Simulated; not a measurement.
# Sr4Bi3: one candidate structure

Aim: relax Sr4Bi3 from this start, structure reported for this formula (I-43d, No. 220), and see where it ends.

Computed with an electronic-structure code (DFT PBE, scalar-relativistic, plane waves, PAW, unless a step's input says otherwise).

It takes space group I-43d (No. 220, cubic). Conventional cell: a = 10.101 Å, b = 10.101 Å, c = 10.101 Å, α = 90.00°, β = 90.00°, γ = 90.00°. Sr (site symmetry 3) is surrounded by 6 Bi at 3.38 to 3.61 Å and 3 Sr at 3.87 Å. Bi (site symmetry -4) is surrounded by 8 Sr at 3.38 to 3.61 Å.

As a file:

```xyz
14
Lattice="-5.0505 5.0505 5.0505 5.0505 -5.0505 5.0505 5.0505 5.0505 -5.0505" Properties=species:S:1:pos:R:3 pbc="T T T"
Sr    0.7354    0.7354    0.7354
Sr   -1.7899    1.7899    6.8404
Sr   -0.7354    4.3151    0.7354
Sr    6.8404   -1.7899    1.7899
Sr    0.7354   -0.7354    4.3151
Sr    3.2606    3.2606    3.2606
Sr    4.3151    0.7354   -0.7354
Sr    1.7899    6.8404   -1.7899
Bi    3.7879    0.0000    2.5253
Bi    2.5253    3.7879    0.0000
Bi    1.2626    0.0000    7.5758
Bi    7.5758    1.2626    0.0000
Bi    0.0000    2.5252    3.7879
Bi    0.0000    7.5758    1.2626
```

The structure above is the start of the run; the results belong to its end.

Formation energies count from the elements, computed with the same settings in runs not shown here.

```
                          quantity                                                                         value
               cell (conventional)  a = 10.213 Å, b = 10.213 Å, c = 10.213 Å, α = 90.00°, β = 90.00°, γ = 90.00°
                       space group                                                               I-43d (No. 220)
                            volume                                                                 38.04 Å³/atom
                   gap on the mesh                                                                  none (metal)
formation energy from the elements                                                                -0.897 eV/atom
```

In words: The space group stayed I-43d, and from the first guess the volume went from 36.81 to 38.04 Å³/atom. With -0.90 eV/atom it lies under the elements, which doesn't yet make it stable against other compounds of them. The runs treat Bi without spin-orbit coupling.

Q: Write the input and the launch command of the relaxation that these results rest on.

The input that was run (others would do too):

input.yaml reads:

```yaml
crystal:
  lattice:
    - [-5.0505, 5.0505, 5.0505]
    - [5.0505, -5.0505, 5.0505]
    - [5.0505, 5.0505, -5.0505]
  atoms:
    - { symbol: Sr, position: [0.1456, 0.1456, 0.1456] }
    - { symbol: Sr, position: [0.8544, 0.5, 0.0] }
    - { symbol: Sr, position: [0.5, 0.0, 0.3544] }
    - { symbol: Sr, position: [0.0, 0.8544, 0.5] }
    - { symbol: Sr, position: [0.3544, 0.5, 0.0] }
    - { symbol: Sr, position: [0.6456, 0.6456, 0.6456] }
    - { symbol: Sr, position: [0.0, 0.3544, 0.5] }
    - { symbol: Sr, position: [0.5, 0.0, 0.8544] }
    - { symbol: Bi, position: [0.25, 0.625, 0.375] }
    - { symbol: Bi, position: [0.375, 0.25, 0.625] }
    - { symbol: Bi, position: [0.75, 0.875, 0.125] }
    - { symbol: Bi, position: [0.125, 0.75, 0.875] }
    - { symbol: Bi, position: [0.625, 0.375, 0.25] }
    - { symbol: Bi, position: [0.875, 0.125, 0.75] }
basis:
  ecutwfc: 420
kpoints:
  mp_grid: { grid: [6, 6, 6] }
hamiltonian:
  xc: pbe
scf:
  occupations: { method: gaussian, width: 0.1 }
output:
  forces: true
  stress: true
  eigenvalues: true
relax:
  adjacent_minimum: "off"
  f_tol: 0.01
  max_steps: 80
  cell: { stress_tol: 0.05 }
```

Run with:

```bash
$ dft run input.yaml --threads 1 --pin off --max-ram 2560MiB --backend cpu --events-out ev --progress --plain --runs-dir out
```

Wall times with 14 atoms in the input: PBE single point, 17 s; PBE cell relaxation, 3.2 min. They ran on one thread of Intel Xeon 6975P-C (Granite Rapids). Each time covers all that its run computed. The hosts were shared with other jobs. The program was a development build.
